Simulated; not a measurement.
# InAs (wurtzite): the cost of one run

Computed with an electronic-structure code (DFT r2SCAN, scalar-relativistic, plane waves, PAW, unless a step's input says otherwise).

## 1. The starting structure

It takes space group P6_3mc (No. 186, hexagonal). Conventional cell: a = 4.274 Å, b = 4.274 Å, c = 7.025 Å, α = 90.00°, β = 90.00°, γ = 120.00°. Around In (site symmetry 3m) lie 4 As at 2.62 to 2.63 Å. As (site symmetry 3m) is surrounded by 4 In at 2.62 to 2.63 Å.

Structure file:

```cif
data_structure
_symmetry_space_group_name_H-M 'P 1'
_symmetry_Int_Tables_number 1
_cell_length_a 4.2740
_cell_length_b 4.2740
_cell_length_c 7.0250
_cell_angle_alpha 90.000
_cell_angle_beta 90.000
_cell_angle_gamma 120.000
_cell_volume 111.13
loop_
_atom_site_label
_atom_site_type_symbol
_atom_site_fract_x
_atom_site_fract_y
_atom_site_fract_z
_atom_site_occupancy
In1 In 0.33333 0.66667 0.00000 1
In2 In 0.66667 0.33333 0.50000 1
As1 As 0.33333 0.66667 0.37500 1
As2 As 0.66667 0.33333 0.87500 1
```

## 2. Cell and atoms relaxed at 0 GPa

input.yaml reads:

```yaml
crystal:
  lattice:
    - [4.274, 0.0, 0.0]
    - [-2.137, 3.7013925758, 0.0]
    - [0.0, 0.0, 7.025]
  atoms:
    - { symbol: In, position: [0.3333333333, 0.6666666667, 0.0] }
    - { symbol: In, position: [0.6666666667, 0.3333333333, 0.5] }
    - { symbol: As, position: [0.3333333333, 0.6666666667, 0.375] }
    - { symbol: As, position: [0.6666666667, 0.3333333333, 0.875] }
scf:
  occupations: { method: gaussian, width: 0.02 }
output:
  forces: true
  stress: true
  eigenvalues: true
  write_density: true
  write_potential: true
  elf: true
  volumetric_format: npy
hamiltonian:
  xc: r2scan
basis:
  ecutwfc: 500
kpoints:
  mp_grid: { grid: [12, 12, 8] }
relax:
  f_tol: 0.002
  max_steps: 60
  cell: { stress_tol: 0.02, p_target: 0 }
```

The run is started by

```
> dft run input.yaml --threads 4 --pin off --max-ram 10240MiB --backend cpu --events-out ev --progress --plain --runs-dir out
```

**Question.** How long does this run take on 4 threads of Arm Neoverse V2, shared host, and how much memory does it need?

About 2 min, with a peak of 0.85 GiB.
